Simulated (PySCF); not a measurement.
# MnI4 (-2): ligand-field states, part 2 of 2

PySCF 2.14.0. Atoms count from 0. Earlier steps stand in the parts before.

## Step 5: Ligand-field states: state-averaged CASSCF (bond length × 1.04) in water

The job: settings as JSON, then the geometry in Å.

```
{"job": {"kind": "lf", "basis": {"metal": "x2c-TZVPall", "ligand": "x2c-SVPall"}, "nevpt": true, "solvent": "water", "reuse": true}, "charge": -2, "metal": "Mn", "open_shell": "d5"}
Mn     0.000000     0.000000     0.000000
I      1.663230     1.663230     1.663231
I     -1.663230    -1.663230     1.663231
I     -1.663230     1.663230    -1.663231
I      1.663230    -1.663230    -1.663231
```

Level: state-averaged CASSCF of the metal d shell, SC-NEVPT2 on the averaged canonical orbitals, state-interaction spin-orbit coupling.

The program printed:

```text
basis functions 192, electrons 239, active (5e, 5o)
start from the orbitals of the previous structure
stage 1: DIIS on the effective Fock matrix, level shift 0.30
cycle   1  E = -29603.4454928248  dE = -2.960e+04  max|g| = 4.123e+00
cycle   2  E = -29605.8869294052  dE = -2.441e+00  max|g| = 3.565e-01
cycle   3  E = -29605.9560959172  dE = -6.917e-02  max|g| = 1.532e-01
cycle   4  E = -29605.9679077457  dE = -1.181e-02  max|g| = 1.756e-01
cycle   5  E = -29605.9086531389  dE =  5.925e-02  max|g| = 1.801e-01
cycle   6  E = -29605.9284648965  dE = -1.981e-02  max|g| = 1.579e-01
cycle   7  E = -29605.9822343612  dE = -5.377e-02  max|g| = 1.059e-01
cycle   8  E = -29605.9958111587  dE = -1.358e-02  max|g| = 1.033e-01
cycle   9  E = -29605.9351446746  dE =  6.067e-02  max|g| = 1.756e-01
cycle  10  E = -29604.8646007614  dE =  1.071e+00  max|g| = 9.500e-01
cycle  11  E = -29601.7853864993  dE =  3.079e+00  max|g| = 1.873e+00
cycle  12  E = -29598.9706274647  dE =  2.815e+00  max|g| = 2.712e+00
cycle  13  E = -29598.8307119944  dE =  1.399e-01  max|g| = 2.727e+00
cycle  14  E = -29599.6796518998  dE = -8.489e-01  max|g| = 2.435e+00
cycle  15  E = -29600.3964966332  dE = -7.168e-01  max|g| = 2.206e+00
stage 2: quasi-Newton rotations from the point of smallest gradient
cycle  17  E = -29606.0255064139  dE = -2.970e-02  max|g| = 3.498e-02
cycle  18  E = -29606.0269743646  dE = -1.468e-03  max|g| = 2.402e-02
cycle  19  E = -29606.0271269859  dE = -1.526e-04  max|g| = 3.067e-03
cycle  20  E = -29606.0271359468  dE = -8.961e-06  max|g| = 3.827e-04
cycle  21  E = -29606.0271364490  dE = -5.022e-07  max|g| = 1.135e-04
cycle  22  E = -29606.0271365028  dE = -5.385e-08  max|g| = 2.349e-05
cycle  23  E = -29606.0271365052  dE = -2.325e-09  max|g| = 6.354e-06
converged average energy = -29606.0271365052

 mult deg   label        CASSCF/cm-1   NEVPT2/cm-1
   6   1   6A1                 0.0           0.0
   4   3   4T1             29768.5       26842.3
   4   3   4T2             29958.1       27341.8
   4   1   4A1             30087.9       27544.1
   4   2   4E              30131.6       27578.4
   4   3   4T1             35069.6       31001.6
   4   3   4T2             37293.6       32715.1
   4   2   4E              37565.4       33090.9
   2   3   2T2             42497.9       39312.2
   2   1   2A2             42560.5       39509.8
   2   3   2T1             42677.7       39711.6
   2   3   2T2             42723.3       39837.5
   2   2   2E              42790.9       39973.9
   2   1   2A1             42876.8       40123.5
   2   3   2T2             47748.0       41504.8
   2   2   2E              48585.1       42569.9
   2   3   2T1             49618.8       44000.4
   2   1   2A2             49656.9       44127.9
   4   3   4T1             50428.4       44257.8
   4   3   4T2             50712.9       44663.6
   4   1   4A2             50828.1       44681.1
   2   3   2T2             50289.8       44860.4
   2   3   2T1             52645.1       47494.4
   2   2   2E              52814.9       47733.3
   2   3   2T1             52901.7       47972.6
   2   1   2A1             54395.5       48552.3
   2   3   2T2             53388.3       48749.5
   2   2   2E              54623.2       49002.0
   2   3   2T1             54638.8       49013.3
   2   3   2T2             54599.8       49016.2
   2   3   2T2             58570.7       51622.6
   2   3   2T1             58708.9       51804.9
   2   1   2A2             58797.1       52037.9
   2   1   2A1             64924.1       56360.7
   2   2   2E              71753.5       62451.4
   2   3   2T2             71834.6       62617.2
   2   2   2E              79172.0       69496.5
   2   3   2T1             79143.2       69504.3
   2   1   2A1             79124.4       69552.6
   2   3   2T2             79191.1       69584.1
   2   3   2T1             97052.5       83483.3
   2   2   2E             104595.1       90029.4
   2   3   2T2            104773.8       90194.0

spin-orbit levels / cm-1
      0.00  x6  6A1 1.00
  26834.53  x4  4T1 1.00
  26836.60  x2  4T1 1.00
  26842.64  x2  4T1 1.00
  26844.06  x4  4T1 1.00
  27328.29  x2  4T2 1.00
  27328.45  x4  4T2 1.00
  27348.69  x4  4T2 1.00
  27353.78  x2  4T2 1.00
  27542.80  x4  4A1 0.98
  27575.32  x2  4E 1.00
  27578.25  x4  4E 0.98
  27579.43  x2  4E 1.00
  30905.90  x2  4T1 0.95 4E 0.04
  30914.18  x4  4T1 0.95 4T2 0.03
  30932.93  x4  4T1 0.96
  30969.90  x2  4T1 0.99
  32662.96  x2  4T2 0.99
  32722.44  x4  4T2 0.98
```

It took 34 s on 1 thread of Arm Neoverse V2, shared host; peak memory 0.63 GiB.

From this job:

| quantity | value |
| --- | --- |
| spin-orbit constant ζ | 277 cm⁻¹ |

Powder susceptibility:

| T (K) | χT (cm³ K/mol) | μ(eff) |
| --- | --- | --- |
| 2 | 4.386 | 5.92 |
| 20 | 4.386 | 5.92 |
| 100 | 4.386 | 5.92 |
| 300 | 4.386 | 5.92 |

## Step 6: Ligand-field states: state-averaged CASSCF (bond length × 1.08) in water

The job: settings as JSON, then the geometry in Å.

```
{"job": {"kind": "lf", "basis": {"metal": "x2c-TZVPall", "ligand": "x2c-SVPall"}, "nevpt": true, "solvent": "water", "reuse": true}, "charge": -2, "metal": "Mn", "open_shell": "d5"}
Mn     0.000000     0.000000     0.000000
I      1.727201     1.727201     1.727202
I     -1.727201    -1.727201     1.727202
I     -1.727201     1.727201    -1.727202
I      1.727201    -1.727201    -1.727202
```

Level: state-averaged CASSCF of the metal d shell, SC-NEVPT2 on the averaged canonical orbitals, state-interaction spin-orbit coupling.

The program printed:

```text
basis functions 192, electrons 239, active (5e, 5o)
start from the orbitals of the previous structure
stage 1: DIIS on the effective Fock matrix, level shift 0.30
cycle   1  E = -29605.5867562527  dE = -2.961e+04  max|g| = 1.836e+00
cycle   2  E = -29605.9947506254  dE = -4.080e-01  max|g| = 1.229e-01
cycle   3  E = -29605.9772911741  dE =  1.746e-02  max|g| = 1.296e-01
cycle   4  E = -29606.0155433033  dE = -3.825e-02  max|g| = 6.428e-02
cycle   5  E = -29605.9613168060  dE =  5.423e-02  max|g| = 1.216e-01
cycle   6  E = -29605.8248225789  dE =  1.365e-01  max|g| = 2.556e-01
cycle   7  E = -29605.1712783382  dE =  6.535e-01  max|g| = 7.641e-01
cycle   8  E = -29603.9025981810  dE =  1.269e+00  max|g| = 1.360e+00
cycle   9  E = -29599.9856992018  dE =  3.917e+00  max|g| = 2.424e+00
cycle  10  E = -29598.8403691196  dE =  1.145e+00  max|g| = 2.721e+00
cycle  11  E = -29599.5408718621  dE = -7.005e-01  max|g| = 2.493e+00
cycle  12  E = -29600.0161770229  dE = -4.753e-01  max|g| = 2.342e+00
cycle  13  E = -29600.4520052316  dE = -4.358e-01  max|g| = 2.198e+00
cycle  14  E = -29600.7430367840  dE = -2.910e-01  max|g| = 2.098e+00
cycle  15  E = -29600.7430964608  dE = -5.968e-05  max|g| = 2.095e+00
cycle  16  E = -29600.7399070408  dE =  3.189e-03  max|g| = 2.093e+00
cycle  17  E = -29601.0022648194  dE = -2.624e-01  max|g| = 1.969e+00
cycle  18  E = -29605.2355387114  dE = -4.233e+00  max|g| = 8.064e-01
cycle  19  E = -29605.9754119085  dE = -7.399e-01  max|g| = 1.342e-01
stage 2: quasi-Newton rotations from the point of smallest gradient
cycle  21  E = -29606.0184597706  dE = -2.916e-03  max|g| = 4.412e-02
cycle  22  E = -29606.0190994403  dE = -6.397e-04  max|g| = 3.831e-03
cycle  23  E = -29606.0191440104  dE = -4.457e-05  max|g| = 1.144e-03
cycle  24  E = -29606.0191466598  dE = -2.649e-06  max|g| = 3.457e-04
cycle  25  E = -29606.0191469345  dE = -2.746e-07  max|g| = 5.206e-05
cycle  26  E = -29606.0191469468  dE = -1.234e-08  max|g| = 1.308e-05
cycle  27  E = -29606.0191469479  dE = -1.080e-09  max|g| = 4.169e-06
converged average energy = -29606.0191469479

 mult deg   label        CASSCF/cm-1   NEVPT2/cm-1
   6   1   6A1                 0.0           0.0
   4   3   4T1             30132.3       27328.4
   4   3   4T2             30257.1       27675.4
   4   1   4A1             30351.2       27819.1
   4   2   4E              30381.8       27847.4
   4   3   4T1             35263.8       31107.3
   4   3   4T2             37677.5       33160.3
   4   2   4E              37872.6       33429.8
   2   3   2T2             42991.5       39965.7
   2   1   2A2             43025.8       40083.5
   2   3   2T1             43110.7       40228.5
   2   3   2T2             43136.0       40309.3
   2   2   2E              43182.5       40405.1
   2   1   2A1             43246.1       40511.4
   2   3   2T2             48396.8       42201.4
   2   2   2E              49062.3       43086.8
   2   3   2T1             50050.8       44441.7
   2   1   2A2             50062.5       44487.2
   4   3   4T1             50903.2       44813.5
   4   3   4T2             51112.8       45110.9
   4   1   4A2             51215.3       45153.7
   2   3   2T2             50597.6       45161.5
   2   3   2T1             53141.0       48063.0
   2   2   2E              53257.2       48231.2
   2   3   2T1             53323.4       48404.7
   2   3   2T2             53660.9       48963.6
   2   1   2A1             54898.9       49120.0
   2   3   2T2             55025.1       49415.0
   2   2   2E              55054.6       49435.4
   2   3   2T1             55065.6       49442.1
   2   3   2T2             59124.7       52246.9
   2   3   2T1             59219.2       52365.2
   2   1   2A2             59283.5       52552.8
   2   1   2A1             65530.3       57054.5
   2   2   2E              72394.8       63192.8
   2   3   2T2             72447.7       63304.7
   2   3   2T1             79849.8       70351.7
   2   2   2E              79872.5       70355.4
   2   1   2A1             79832.2       70379.1
   2   3   2T2             79882.1       70403.5
   2   3   2T1             97934.6       84582.0
   2   2   2E             105549.7       91216.0
   2   3   2T2            105692.3       91352.6

spin-orbit levels / cm-1
      0.00  x6  6A1 1.00
  27319.74  x4  4T1 1.00
  27325.32  x2  4T1 1.00
  27326.14  x2  4T1 1.00
  27331.91  x4  4T1 1.00
  27664.52  x2  4T2 1.00
  27665.03  x4  4T2 1.00
  27680.61  x4  4T2 0.99
  27682.60  x2  4T2 1.00
  27817.59  x4  4A1 0.97
  27844.31  x2  4E 1.00
  27847.45  x4  4E 0.97
  27848.49  x2  4E 1.00
  31014.66  x2  4T1 0.96 4E 0.03
  31021.96  x4  4T1 0.96
  31045.65  x4  4T1 0.97
  31082.95  x2  4T1 0.99
  33115.49  x2  4T2 0.99
  33167.51  x4  4T2 0.98
```

Run time: 37 s. Hardware: 1 thread of Arm Neoverse V2, shared host; peak memory 0.64 GiB.

Key values:

| quantity | value |
| --- | --- |
| spin-orbit constant ζ | 284 cm⁻¹ |

Powder susceptibility:

| T (K) | χT (cm³ K/mol) | μ(eff) |
| --- | --- | --- |
| 2 | 4.386 | 5.92 |
| 20 | 4.386 | 5.92 |
| 100 | 4.386 | 5.92 |
| 300 | 4.386 | 5.92 |

## Step 7: The runs side by side

From the NEVPT2 states (cm⁻¹; the spread is that of the fitted one-electron ligand-field levels):

| step | setting | ground state | next state | orbital spread | Racah B | ζ | μ(eff), 300 K |
| --- | --- | --- | --- | --- | --- | --- | --- |
| 2 | as given | 6A1 | 4T1 at 26186 | 1549 | 851 | 268 | 5.92 |
| 3 | bond length × 0.92 | 6A1 | 4T1 at 24063 | 2450 | 802 | 242 | 5.92 |
| 4 | bond length × 0.96 | 6A1 | 4T1 at 25293 | 1925 | 829 | 257 | 5.92 |
| 5 | bond length × 1.04 | 6A1 | 4T1 at 26842 | 1261 | 868 | 277 | 5.92 |
| 6 | bond length × 1.08 | 6A1 | 4T1 at 27328 | 1035 | 882 | 284 | 5.92 |

## Step 8: Summary of results

The summary covers parts 1 to 2.

| quantity | value |
| --- | --- |
| spin-orbit constant ζ (step 2, state-averaged CASSCF in water) | 268 cm⁻¹ |
| ground multiplicity, μ(eff) at 300 K (step 2, 4 donors at 2.77 Å) | 6, 5.92 μB |
| ground multiplicity, μ(eff) at 300 K (step 3, 4 donors at 2.55 Å) | 6, 5.92 μB |
| ground multiplicity, μ(eff) at 300 K (step 4, 4 donors at 2.66 Å) | 6, 5.92 μB |
| ground multiplicity, μ(eff) at 300 K (step 5, 4 donors at 2.88 Å) | 6, 5.92 μB |
| ground multiplicity, μ(eff) at 300 K (step 6, 4 donors at 2.99 Å) | 6, 5.92 μB |

In step 2, χT goes from 4.39 at 2 K to 4.39 cm³ K/mol at 300 K: nearly flat, so one level governs the whole range. The spread of the ligand-field levels runs from 1035 cm⁻¹ (bond length × 1.08) to 2450 cm⁻¹ (bond length × 0.92); μ(eff) at 300 K: 5.92 μB.
